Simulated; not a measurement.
**VSb2: one candidate structure**

Aim: relax VSb2 from this start, CaC2 type (I4/mmm, No. 139), and see where it ends.

Computed with an electronic-structure code (DFT PBE, scalar-relativistic, plane waves, PAW, unless a step's input says otherwise).

## (1) The system as given

The structure is tetragonal, space group I4/mmm (No. 139). Conventional cell: a = 4.233 Å, b = 4.233 Å, c = 6.942 Å, α = 90.00°, β = 90.00°, γ = 90.00°. V (site symmetry 4/mmm) has 10 Sb at 2.83 to 3.06 Å as nearest neighbours. Sb (site symmetry 4mm) is surrounded by 1 Sb at 1.29 Å.

As a file:

```xyz
3
Lattice="-2.1163 2.1163 3.4709 2.1163 -2.1163 3.4709 2.1163 2.1163 -3.4709" Properties=species:S:1:pos:R:3 pbc="T T T"
V     0.0000    0.0000    0.0000
Sb    0.0000    0.0000    4.1165
Sb    0.0000    0.0000    2.8253
```

## (2) Quick check of gap, pressure and forces

input.yaml

```yaml
crystal:
  lattice:
    - [-2.1162539024, 2.1162539024, 3.4708740097]
    - [2.1162539024, -2.1162539024, 3.4708740097]
    - [2.1162539024, 2.1162539024, -3.4708740097]
  atoms:
    - { symbol: V, position: [0.0, 0.0, 0.0], spin: 2.0 }
    - { symbol: Sb, position: [0.593, 0.593, 0.0] }
    - { symbol: Sb, position: [0.407, 0.407, 0.0] }
basis:
  ecutwfc: 420
kpoints:
  mp_grid: { grid: [6, 6, 6] }
hamiltonian:
  xc: pbe
scf:
  occupations: { method: gaussian, width: 0.1 }
  lower_state_search: "off"
output:
  forces: true
  stress: true
  eigenvalues: true
  populations: true
magnetization:
  spin_polarized: true
```

On the command line:

```console
$ dft run input.yaml --threads 1 --pin off --max-ram 2560MiB --backend cpu --events-out ev --progress --plain --runs-dir out
```

Standard output, shortened:

```text
[...]
SCF converged after 15 iterations
Magnetization: 3.0839 μB (23.0419 up, 19.9581 down)
Absolute magnetization: 3.3167 μB (∫|ρ↑−ρ↓|, with the PAW one-centre terms)
Spin contamination: 0.0909 ħ² per cell (⟨S²⟩ above its minimum at these occupations)
Per-site moments (μB) at R_I (Å): [(2.624093333945544, 1.1654327206070176), (5.564924578038096e-5, 0.5326056167884651), (5.564924578030582e-5, 0.5326056167884651)]
Free energy (F): -15793.389210 eV
[...]
E sigma→0 (E₀):  -15793.382228 eV
Entropy (-TS):   -0.013965 eV (-4.655 meV/atom)
Fermi energy:    15.141360 eV
[...]
--- Forces (eV/Å), atoms counted from 1 ---
  atom   1  V      0.00000000     0.00000000     0.00000000
  atom   2  Sb     0.00000000     0.00000000   330.62814776
  atom   3  Sb     0.00000000    -0.00000000  -330.62814776
[...]
--- Stress (GPa, compression-positive) ---
        1.072139       0.000000       0.000000
        0.000000       1.072139       0.000000
        0.000000       0.000000    1096.727552
  P = ⅓ Tr σ = 366.2906 GPa (3662.906 kbar)
--- Band table (eV; the first three rows and the last of 60) ---
[...]
--- Löwdin populations: 3 sites ---
  site symbol       q [e]    m [muB]
     0      V     12.7758     3.1810
     1     Sb     14.8535    -0.0986
     2     Sb     14.8535    -0.0986
  spilling = 0.012025 (of n_electrons = 43.000000)
```

Wall time 13 s (1 thread of Arm Neoverse V1, shared host); peak memory 0.39 GiB.

By site:

| atom | moment in the atom's sphere (μB) | Löwdin electrons |
| --- | --- | --- |
| V1 | 2.62 | 12.78 |
| Sb2 | 0.00 | 14.85 |
| Sb3 | 0.00 | 14.85 |

The Löwdin counts miss 0.52 of the 43 electrons, which the atomic orbitals do not span, so they are no charges.

Read-out: pressure 366.3 GPa, largest force 330.63 eV/Å, gap on this mesh none (metal). Stress or forces are large, so a loose relaxation on a coarse mesh comes first.

## (3) Rough relaxation on the coarse mesh

input.yaml: that of step 2 with these lines changed.

```diff
@@ -6,3 +6,3 @@
   atoms:
-    - { symbol: V, position: [0.0, 0.0, 0.0], spin: 2.0 }
+    - { symbol: V, position: [0.0, 0.0, 0.0], spin: 2.89 }
     - { symbol: Sb, position: [0.593, 0.593, 0.0] }
@@ -25 +25,6 @@
   spin_polarized: true
+relax:
+  adjacent_minimum: "off"
+  f_tol: 0.04
+  max_steps: 70
+  cell: { stress_tol: 0.4 }
```

On the command line:

```console
$ dft run input.yaml --threads 1 --pin off --max-ram 2560MiB --backend cpu --events-out ev --progress --plain --runs-dir out
```

Standard output:

```text
Warning: RAYON_NUM_THREADS=1 ignored (pool sized by the plan → 1); use --threads N
Engine: dft, aarch64-unknown-linux-gnu
Pseudopotentials: kind: paw
Pseudopotential: V, paw, valence charge 13, recommended cutoff 420 eV (normal), V.paw
Pseudopotential: Sb, paw, valence charge 15, recommended cutoff 420 eV (normal), Sb.paw
Functional definition: PBE
  parameter kappa = 0.804
  parameter beta = 0.06672455060314922
  exchange = pbe_x(kappa = kappa, mu = beta*pi^2/3)
  correlation = pbe_c(beta = beta)
Crystal: 3 atoms, lattice volume = 62.178 Å³
Basis set: ecut = 420 eV, 1235 PW (Γ), exchange–correlation on 64×64×64 points (8 copies of the dense FFT grid, shifted against one another)
Bands: 28, of which v1, the nominal top of the filled ones, is band 22 counted from 1 (21 counted from 0)
Symmetry: 16 space group operations
Space group: I4/mmm (ITA 139), of the structure as read, at distance tolerance 4.0e-5 Å
Magnetic group: BNS 139.531 (UNI 1191), of the structure as read, at distance tolerance 4.0e-5 Å
k-points: 30 of 216
Non-local potential: V, projectors of the file, l = 0: 3, l = 1: 2, l = 2: 3, l = 3: 1
Non-local potential: Sb, projectors of the file, l = 0: 2, l = 1: 2, l = 2: 2, l = 3: 2
PAW form: soft (Blöchl's): semilocal exchange-correlation on the pseudo side does not see the compensation charge
PAW one-centre angular grid: V, 590 points (default); XC on 64 Gauss nodes
PAW one-centre angular grid: Sb, 590 points (default); XC on 64 Gauss nodes
Initial density: superposition of atomic densities (chi_scale 0.1, normalization cell)
Starting moments: Σ|m| = 2.89 μB on 1 of 3 sites
Initial wavefunctions: pseudopotential atomic-orbital guess
Functional: x = pbe(κ = 0.804, μ = 0.2195149727645171), c = pbe(β = 0.06672455060314922)
SCF iter   1: F=—  HF=-15795.744299 eV  |F-HF|=—  |Δ(HF+E_count)|=         —  Δρ=8.41e-2 (↑8.41e-2 ↓4.50e-2)  dr2=1.07e1  dr2_m=4.56e-1  M=3.725 μB ∫|m|=3.805 μB  β_m=0.30  ethr=3.10e-3  ⟨swp⟩=9.3  Hψ=10487  notcnv=0
preconditioner: auto → Kerker (q_TF=auto, 2.566 Å⁻¹)  [metal: Δε(μ)=0.030 eV  Ē_g=8.047 eV  σ=0.100 eV  W_gap=0.17  n_scr=14 (ndim 8)  ℏωp=18.2 eV  f_vac=0.000  D(μ)=2.24/eV (n_scr^D=14)]
spin=Collinear: Kerker preconditioning applied to the charge; magnetization (m = ρ↑ − ρ↓) channel mixes plain (no charge-response kernel on spin).
SCF iter   2: F=—  HF=-15793.864977 eV  |F-HF|=—  |Δ(HF+E_count)|=    1.88e0  Δρ=2.99e-2 (↑2.99e-2 ↓2.76e-2)  dr2=1.37e0  dr2_m=4.79e-2  M=3.185 μB ∫|m|=3.341 μB  β_m=0.30  ethr=3.10e-3  ⟨swp⟩=3.4  Hψ=4067  notcnv=0  defer=69
SCF iter   3: F=—  HF=-15793.460143 eV  |F-HF|=—  |Δ(HF+E_count)|=   4.05e-1  Δρ=2.01e-2 (↑2.01e-2 ↓1.62e-2)  dr2=4.52e-1  dr2_m=4.13e-2  M=3.138 μB ∫|m|=3.315 μB  β_m=0.30  ethr=3.10e-3  ⟨swp⟩=3.3  Hψ=3368  notcnv=0  defer=72
Mixer restart at iter 3: flushing history
spin-set hold released at iteration 3 (the charge has settled, or the pull on large starting moments outlasts its swing): the magnetisation degrees of freedom join the quasi-Newton model from the next iteration; the mixer history was flushed
SCF iter   4: F=—  HF=-15793.412513 eV  |F-HF|=—  |Δ(HF+E_count)|=   4.76e-2  Δρ=1.44e-2 (↑1.44e-2 ↓1.17e-2)  dr2=2.25e-1  dr2_m=2.54e-2  M=3.129 μB ∫|m|=3.299 μB  β_m=0.61  ethr=1.05e-3  ⟨swp⟩=2.9  Hψ=2663  notcnv=0  defer=72
SCF iter   5: F=—  HF=-15793.389251 eV  |F-HF|=—  |Δ(HF+E_count)|=   2.33e-2  Δρ=4.02e-3 (↑4.02e-3 ↓2.52e-3)  dr2=1.52e-2  dr2_m=2.23e-3  M=3.097 μB ∫|m|=3.306 μB  β_m=0.72  ethr=5.23e-4  ⟨swp⟩=3.5  Hψ=3747  notcnv=0  defer=72
SCF iter   6: F=—  HF=-15793.389082 eV  |F-HF|=—  |Δ(HF+E_count)|=   1.70e-4  Δρ=1.35e-3 (↑1.35e-3 ↓8.38e-4)  dr2=2.69e-3  dr2_m=2.19e-4  M=3.099 μB ∫|m|=3.321 μB  β_m=0.77  ethr=3.53e-5  ⟨swp⟩=2.5  Hψ=3220  notcnv=0  defer=75
SCF iter   7: F=—  HF=-15793.389285 eV  |F-HF|=—  |Δ(HF+E_count)|=   2.03e-4  Δρ=1.38e-3 (↑1.38e-3 ↓5.19e-4)  dr2=2.02e-3  dr2_m=2.11e-4  M=3.079 μB ∫|m|=3.305 μB  β_m=0.70  ethr=6.24e-6  ⟨swp⟩=2.9  Hψ=3117  notcnv=0  defer=74
SCF iter   8: F=—  HF=-15793.389209 eV  |F-HF|=—  |Δ(HF+E_count)|=   7.52e-5  Δρ=4.66e-4 (↑4.66e-4 ↓2.25e-4)  dr2=3.74e-4  dr2_m=2.04e-5  M=3.091 μB ∫|m|=3.315 μB  β_m=0.84  ethr=4.69e-6  ⟨swp⟩=2.5  Hψ=2091  notcnv=0  defer=74
SCF iter   9: F=—  HF=-15793.389211 eV  |F-HF|=—  |Δ(HF+E_count)|=   1.71e-6  Δρ=1.30e-4 (↑1.30e-4 ↓9.24e-5)  dr2=3.21e-5  dr2_m=1.80e-6  M=3.085 μB ∫|m|=3.310 μB  β_m=0.92  ethr=8.70e-7  ⟨swp⟩=2.6  Hψ=2115  notcnv=0  defer=74
SCF iter  10: F=—  HF=-15793.389209 eV  |F-HF|=—  |Δ(HF+E_count)|=   2.10e-6  Δρ=9.06e-5 (↑9.06e-5 ↓3.73e-5)  dr2=8.00e-6  dr2_m=1.19e-6  M=3.084 μB ∫|m|=3.309 μB  β_m=0.96  ethr=7.47e-8  ⟨swp⟩=2.3  Hψ=2205  notcnv=0  defer=72
SCF iter  11: F=—  HF=-15793.389210 eV  |F-HF|=—  |Δ(HF+E_count)|=   8.22e-7  Δρ=1.93e-5 (↑1.93e-5 ↓8.07e-6)  dr2=2.86e-7  dr2_m=6.74e-8  M=3.084 μB ∫|m|=3.309 μB  β_m=0.98  ethr=1.86e-8  ⟨swp⟩=2.5  Hψ=2327  notcnv=0  defer=72
SCF iter  12: F=-15793.389210 eV  HF=-15793.389210 eV  |F-HF|=2.12e-8  |Δ(HF+E_count)|=   4.18e-8  Δρ=7.23e-6 (↑7.23e-6 ↓1.97e-6)  dr2=2.75e-8  dr2_m=1.02e-8  M=3.084 μB ∫|m|=3.308 μB  ethr=2.33e-10  ⟨swp⟩=14.0  Hψ=10078  notcnv=0
SCF 1 converged in 12 iterations: F = -15793.389210 eV  dr2 = 2.75e-8
relax step   1: F+E_penalty+E_count = -15793.38920987 eV  Δ(F+E_penalty+E_count) = +0.000e0 eV  max|allowed force component| = 3.306e2 eV/Å  Δτ_max = 0.0000 Å  P = +366.291 GPa  Ω = 62.178 Å³  (12 SCF iters, dr2 threshold 1.00e-7 eV, accepted)
[... from here on, the SCF cycles and remarks between the steps are left out, and one step in 2 is shown ...]
relax step   2: F+E_penalty+E_count = -15860.52374719 eV  Δ(F+E_penalty+E_count) = -6.713e1 eV  max|allowed force component| = 7.000e1 eV/Å  Δτ_max = 0.1948 Å  P = +105.490 GPa  Ω = 63.176 Å³  energy of the carried Pulay correction = -2.090e-3 eV  (8 SCF iters, dr2 threshold 3.00e-7 eV, accepted)
relax step   4: F+E_penalty+E_count = -15875.52394284 eV  Δ(F+E_penalty+E_count) = -7.016e0 eV  max|allowed force component| = 1.843e1 eV/Å  Δτ_max = 0.0690 Å  P = +28.726 GPa  Ω = 69.376 Å³  energy of the carried Pulay correction = -1.437e-2 eV  (10 SCF iters, dr2 threshold 3.00e-7 eV, accepted)
relax step   6: F+E_penalty+E_count = -15879.68417166 eV  Δ(F+E_penalty+E_count) = -1.376e0 eV  max|allowed force component| = 3.381e0 eV/Å  Δτ_max = 0.0476 Å  P = +2.773 GPa  Ω = 68.852 Å³  energy of the carried Pulay correction = -1.338e-2 eV  (9 SCF iters, dr2 threshold 3.00e-7 eV, accepted)
relax step   8: F+E_penalty+E_count = -15880.46958065 eV  Δ(F+E_penalty+E_count) = -1.335e-1 eV  max|allowed force component| = 1.281e-1 eV/Å  Δτ_max = 0.0302 Å  P = -1.251 GPa  Ω = 62.179 Å³  energy of the carried Pulay correction = -3.287e-6 eV  (13 SCF iters, dr2 threshold 3.00e-7 eV, accepted)
relax step  10: F+E_penalty+E_count = -15880.47528502 eV  Δ(F+E_penalty+E_count) = -7.031e-4 eV  max|allowed force component| = 7.851e-2 eV/Å  Δτ_max = 0.0017 Å  P = +0.752 GPa  Ω = 61.044 Å³  energy of the carried Pulay correction = +2.416e-3 eV  (9 SCF iters, dr2 threshold 3.00e-7 eV, rejected (line search))
relax step  12: F+E_penalty+E_count = -15880.61897984 eV  Δ(F+E_penalty+E_count) = -1.432e-1 eV  max|allowed force component| = 5.077e-2 eV/Å  Δτ_max = 0.0000 Å  P = +2.917 GPa  Ω = 61.366 Å³  stress off target by 8.49e0 GPa  SCF on the basis re-selected at this cell (its energy is not comparable with the rows above)  (10 SCF iters)
relax step  14: F+E_penalty+E_count = -15880.73139866 eV  Δ(F+E_penalty+E_count) = -5.782e-2 eV  max|allowed force component| = 2.618e-2 eV/Å  Δτ_max = 0.0234 Å  P = +0.661 GPa  Ω = 62.440 Å³  energy of the carried Pulay correction = -3.304e-4 eV  (10 SCF iters, dr2 threshold 3.00e-7 eV, accepted)
relax step  16: F+E_penalty+E_count = -15880.83432704 eV  Δ(F+E_penalty+E_count) = -5.094e-2 eV  max|allowed force component| = 1.748e-1 eV/Å  Δτ_max = 0.0369 Å  P = +0.793 GPa  Ω = 62.492 Å³  energy of the carried Pulay correction = -3.423e-4 eV  (10 SCF iters, dr2 threshold 3.00e-7 eV, accepted)
relax step  18: F+E_penalty+E_count = -15880.91163111 eV  Δ(F+E_penalty+E_count) = -2.896e-2 eV  max|allowed force component| = 2.931e-1 eV/Å  Δτ_max = 0.0217 Å  P = +1.074 GPa  Ω = 64.097 Å³  energy of the carried Pulay correction = -8.248e-4 eV  (9 SCF iters, dr2 threshold 3.00e-7 eV, accepted)
relax step  20: F+E_penalty+E_count = -15880.91959681 eV  Δ(F+E_penalty+E_count) = -2.361e-3 eV  max|allowed force component| = 1.770e-2 eV/Å  Δτ_max = 0.0057 Å  P = +0.346 GPa  Ω = 64.219 Å³  energy of the carried Pulay correction = -8.612e-4 eV  (8 SCF iters, dr2 threshold 3.00e-7 eV, accepted)
relax step  22: F+E_penalty+E_count = -15880.96976586 eV  Δ(F+E_penalty+E_count) = -4.906e-2 eV  max|allowed force component| = 7.891e-4 eV/Å  Δτ_max = 0.0000 Å  P = +1.302 GPa  Ω = 64.412 Å³  stress off target by 3.42e0 GPa  SCF on the basis re-selected at this cell (its energy is not comparable with the rows above)  (8 SCF iters)
relax step  24: F+E_penalty+E_count = -15881.02555584 eV  Δ(F+E_penalty+E_count) = -2.960e-2 eV  max|allowed force component| = 5.186e-2 eV/Å  Δτ_max = 0.0197 Å  P = +0.538 GPa  Ω = 66.037 Å³  energy of the carried Pulay correction = -5.306e-4 eV  (7 SCF iters, dr2 threshold 3.00e-7 eV, accepted)
relax step  26: F+E_penalty+E_count = -15881.07590424 eV  Δ(F+E_penalty+E_count) = -2.048e-2 eV  max|allowed force component| = 1.033e-2 eV/Å  Δτ_max = 0.0093 Å  P = +0.579 GPa  Ω = 67.224 Å³  energy of the carried Pulay correction = -9.864e-4 eV  (8 SCF iters, dr2 threshold 3.00e-7 eV, accepted)
relax step  28: F+E_penalty+E_count = -15881.07986113 eV  Δ(F+E_penalty+E_count) = -3.957e-3 eV  max|allowed force component| = 5.294e-2 eV/Å  Δτ_max = 0.0080 Å  P = +0.224 GPa  Ω = 68.048 Å³  energy of the carried Pulay correction = -1.346e-3 eV  (13 SCF iters, accepted)
relax step  30: F+E_penalty+E_count = -15881.07033161 eV  Δ(F+E_penalty+E_count) = +1.380e-2 eV  max|allowed force component| = 6.296e-2 eV/Å  Δτ_max = 0.0102 Å  P = +2.061 GPa  Ω = 66.401 Å³  energy of the carried Pulay correction = -6.531e-4 eV  (9 SCF iters, rejected (line search))
relax step  32: F+E_penalty+E_count = -15881.09745353 eV  Δ(F+E_penalty+E_count) = -1.315e-2 eV  max|allowed force component| = 1.996e-2 eV/Å  Δτ_max = 0.0000 Å  P = +0.260 GPa  Ω = 68.311 Å³  stress off target by 8.51e-1 GPa  SCF on the basis re-selected at this cell (its energy is not comparable with the rows above)  (7 SCF iters)
relax step  34: F+E_penalty+E_count = -15881.10220695 eV  Δ(F+E_penalty+E_count) = -1.789e-3 eV  max|allowed force component| = 1.059e-2 eV/Å  Δτ_max = 0.0012 Å  P = -0.009 GPa  Ω = 69.232 Å³  energy of the carried Pulay correction = -2.734e-4 eV  (8 SCF iters, dr2 threshold 3.00e-7 eV, accepted)
relax step  35: F+E_penalty+E_count = -15881.10243766 eV  Δ(F+E_penalty+E_count) = -2.307e-4 eV  max|allowed force component| = 1.078e-2 eV/Å  Δτ_max = 0.0000 Å  P = -0.016 GPa  Ω = 69.232 Å³  stress off target by 1.21e-1 GPa  SCF on the basis re-selected at this cell (its energy is not comparable with the rows above)  (4 SCF iters)
[... 1 line left out ...]
SCF converged after 4 iterations
Magnetization: 1.8877 μB (22.4439 up, 20.5561 down)
Absolute magnetization: 2.1240 μB (∫|ρ↑−ρ↓|, with the PAW one-centre terms)
Spin contamination: 0.0736 ħ² per cell (⟨S²⟩ above its minimum at these occupations)
Per-site moments (μB) at R_I (Å): [(1.7328992985941833, 1.1848894927609208), (-0.024657610504757704, 1.184889492760922), (-0.02465761050475767, 1.1848894927609208)]
Free energy (F): -15881.102438 eV
Harris-Foulkes:  -15881.102438 eV  (|F-HF|=1.16e-8)
Internal energy: -15881.093477 eV  (E = F + TS)
E sigma→0 (E₀):  -15881.097957 eV
Entropy (-TS):   -0.008960 eV (-2.987 meV/atom)
Fermi energy:    12.160430 eV
--- Per-component energies (eV) ---
  E_band       = -472.179721
  E_kinetic    = 750.017360
  E_local      = -4276.338317  (includes V_loc(G=0)·N_el)
  E_nonlocal   = 682.601835
  E_hartree    = 1959.801900
  E_xc         = -407.025363
  E_vxc        = -357.466750  (∫ρ·V_xc dr)
  E_paw        = -10266.042949  (= ΣΔE_a)
  E_vpaw       = -1190.598464  (= ΣTr[D̂ρ^β])
  E_aug_tail   = 0.000266  (compensation charges beyond the density's cutoff)
  E_ewald      = -4324.108210
  E_smearing   = -0.008960  (= −TS)
  E_closure    = 0.000000  (closes the sum)
  Σ components = -15881.102438   (vs F -15881.102438, Δ=0.00e0)
--- Forces (eV/Å), atoms counted from 1 ---
  atom   1  V     -0.00000000     0.00000000    -0.00000000
  atom   2  Sb     0.00000000     0.00000000    -0.01077648
  atom   3  Sb     0.00000000     0.00000000     0.01077648
  max |Σ_I F_I| component: 8.67e-18 eV/Å
--- Stress (GPa, compression-positive) ---
       -0.083966       0.000000       0.000000
        0.000000      -0.083966       0.000000
        0.000000       0.000000       0.120775
  P = ⅓ Tr σ = -0.0157 GPa (-0.157 kbar)
--- Band table (eV; the first three rows and the last of 60) ---
[... 4 lines left out ...]
--- Relaxed structure (31 steps of the walk, 28 accepted, 4 SCFs on fresh bases) ---
  F+E_penalty+E_count = -15881.10243766 eV   max|allowed force component| = 1.078e-2 eV/Å   (the final SCF, on the basis selected at the relaxed cell)
  cell:  # Å, volume = 69.2323 Å³
    - [-1.6564012777709238, 1.6564012777709238, 6.308375121732359]
    - [1.6564012777709238, -1.6564012777709238, 6.308375121732359]
    - [1.6564012777709238, 1.6564012777709238, -6.308375121732359]
  atoms:
    - { symbol: V, position: [1.3952594332823874e-18, 1.3952594332823872e-18, -5.678726592710678e-34] }
    - { symbol: Sb, position: [0.6317641766582215, 0.6317641766582215, 1.2594016394145134e-34] }
    - { symbol: Sb, position: [0.36823582334177885, 0.36823582334177885, 1.6736774798724355e-34] }
--- Löwdin populations: 3 sites ---
  site symbol       q [e]    m [muB]
     0      V     12.5761     2.0117
     1     Sb     15.0927    -0.0795
     2     Sb     15.0927    -0.0795
  spilling = 0.005550 (of n_electrons = 43.000000)
```

It took 5.4 min on 1 thread of Arm Neoverse V1, shared host; peak memory 0.49 GiB.

Relaxation path:

```
step  E - E(step 1) (eV/cell)  largest force component (eV/Å)  pressure (GPa)  volume (Å³)
   1                   0.0000                        330.6282          366.29        62.18
   2                 -67.1345                         70.0037          105.49        63.18
   3                 -75.1191                         43.3617           65.08        66.56
   4                 -82.1347                         18.4308           28.73        69.38
   5                 -84.9187                          8.2649           12.40        70.15
   6                 -86.2950                          3.3813            2.77        68.85
   7                 -86.9469                          0.9859           -2.10        65.45
   8                 -87.0804                          0.1281           -1.25        62.18
   9                 -87.0854                          0.0283           -0.49        61.49
  10                 -87.0861                          0.0785            0.75        61.04
  11                 -87.0866                          0.0109           -0.02        61.37
  12                 -87.2298                          0.0508            2.92        61.37
  13                 -87.2844                          0.0966            1.69        61.99
  14                 -87.3422                          0.0262            0.66        62.44
  15                 -87.3942                          0.1482            0.89        62.14
  16                 -87.4451                          0.1748            0.79        62.49
  17                 -87.4935                          0.2195            1.93        62.79
  18                 -87.5224                          0.2931            1.07        64.10
  19                 -87.5280                          0.0371           -1.05        65.18
  20                 -87.5304                          0.0177            0.35        64.22
  21                 -87.5315                          0.0044            0.05        64.41
  22                 -87.5806                          0.0008            1.30        64.41
  23                 -87.6067                          0.0588            0.56        65.33
  24                 -87.6363                          0.0519            0.54        66.04
  25                 -87.6662                          0.0519            1.03        66.22
  26                 -87.6867                          0.0103            0.58        67.22
  27                 -87.5257                          0.3589           -5.71        75.76
  28                 -87.6907                          0.0529            0.22        68.05
  29                 -87.6949                          0.0202            0.02        68.30
  30                 -87.6811                          0.0630            2.06        66.40
  31                 -87.6951                          0.0189           -0.09        68.31
  32                 -87.7082                          0.0200            0.26        68.31
  33                 -87.7112                          0.0322            0.26        68.84
  34                 -87.7130                          0.0106           -0.01        69.23
  35                 -87.7132                          0.0108           -0.02        69.23
```

Step 1 is the start. Steps 12, 22, 32, 35 each repeat the geometry before them on a plane-wave basis chosen anew, so the energy can jump there without any move. Steps 10, 27, 30 were tried and not accepted. The walk judges its steps with a correction for the finite basis (Pulay term) that this column leaves out, so accepted steps can climb here and lower ones be refused.

Lengths and angles in the start's conventional setting:

|  | before | after | change |
| --- | --- | --- | --- |
| a (Å) | 4.233 | 3.313 | -21.7 % |
| b (Å) | 4.233 | 3.313 | -21.7 % |
| c (Å) | 6.942 | 12.617 | +81.8 % |
| volume (Å³/atom) | 20.73 | 23.08 | +11.3 % |
| shortest distance (Å) | 1.291 | 2.872 | +122.5 % |
| space group (0.01 Å) | I4/mmm | I4/mmm | same |

Forces and stress were held to the start's 16 operations: a distortion of lower symmetry was not tested.

By site:

| atom | moment in the atom's sphere (μB) | Löwdin electrons |
| --- | --- | --- |
| V1 | 1.73 | 12.58 |
| Sb2 | -0.02 | 15.09 |
| Sb3 | -0.02 | 15.09 |

The Löwdin counts miss 0.24 of the 43 electrons, which the atomic orbitals do not span, so they are no charges.

(Continued in part 2 of 2.)
